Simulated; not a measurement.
# A bilayer of two SiSeS sheets of the 1H type, the upper one turned by 180 degrees about the normal: slide and spacing of two sheets

Computed with an electronic-structure code (DFT PBE+D3(BJ), scalar-relativistic, plane waves, PAW, unless a step's input says otherwise).

## Step 1: The structure to begin with

Symmetry: P3m1, No. 156, trigonal system. The conventional cell has a = 2.912 Å, b = 2.912 Å, c = 32.000 Å, α = 90.00°, β = 90.00°, γ = 120.00°. Si (site symmetry 3m) has 3 S at 2.17 Å and 3 Se at 2.17 Å as nearest neighbours. Around S (site symmetry 3m) lie 3 Si at 2.17 Å. Se (site symmetry 3m) has 3 Si at 2.17 Å as nearest neighbours.

Structure file:

```
CELL_PARAMETERS angstrom
2.91187 0.00000 0.00000
-1.45594 2.52175 0.00000
0.00000 0.00000 32.00000
ATOMIC_POSITIONS crystal
Si 0.00000 0.00000 0.50000
S 0.33333 0.66667 0.54271
Se 0.33333 0.66667 0.45729
```

## Step 6: Plan of the scan

Atoms count from 1 in the order of the input.

The upper layer of a bilayer is slid along a line and lifted, both layers rigid.

- slide of the upper layer along the long diagonal of the hexagonal surface cell, from Se6 above S2: 9 values from 0.00 to 5.08 Å, periodic
- distance between the facing planes of atoms: 6 values from 2.87 to 4.67 Å

Nothing else is relaxed. Energies count from the two layers apart. Points are written as (first, second).

(The set-up runs are not shown.)

## Step 7: The run at (0.00 Å, 4.07 Å)

Input file input.yaml:

```yaml
crystal:
  lattice:
    - [3.3009977352, 0.0, 0.0]
    - [-1.6504988676, 2.8587478966, 0.0]
    - [0.0, 0.0, 23.6224289082]
  atoms:
    - { symbol: Si, position: [0.0, 0.0, 0.2598145224] }
    - { symbol: S, position: [0.3333333333, 0.6666666667, 0.3200862402] }
    - { symbol: Se, position: [0.3333333333, 0.6666666667, 0.1904969221] }
    - { symbol: Si, position: [0.6666666667, 1.3333333333, 0.5616977234] }
    - { symbol: S, position: [0.3333333333, 0.6666666667, 0.6219694412] }
    - { symbol: Se, position: [0.3333333333, 0.6666666667, 0.4923801231] }
basis:
  ecutwfc: 420
kpoints:
  mp_grid: { grid: [12, 12, 1] }
hamiltonian:
  xc: pbe
  dispersion: d3bj
scf:
  occupations: { method: gaussian, width: 0.1 }
output:
  forces: true
  eigenvalues: true
efield:
  axis: 3
  dipole_correction: true
  ramp_width: 0.04
```

Started as:

```sh
dft run input.yaml --threads 1 --pin off --max-ram 3072MiB --backend cpu --events-out ev --progress --plain --runs-dir out
```

**Question.** How long does this run take on 1 thread of AMD EPYC 9R45 (Zen 5), shared host, and how much memory does it need?

About 3 s, with a peak of 0.5 GiB.
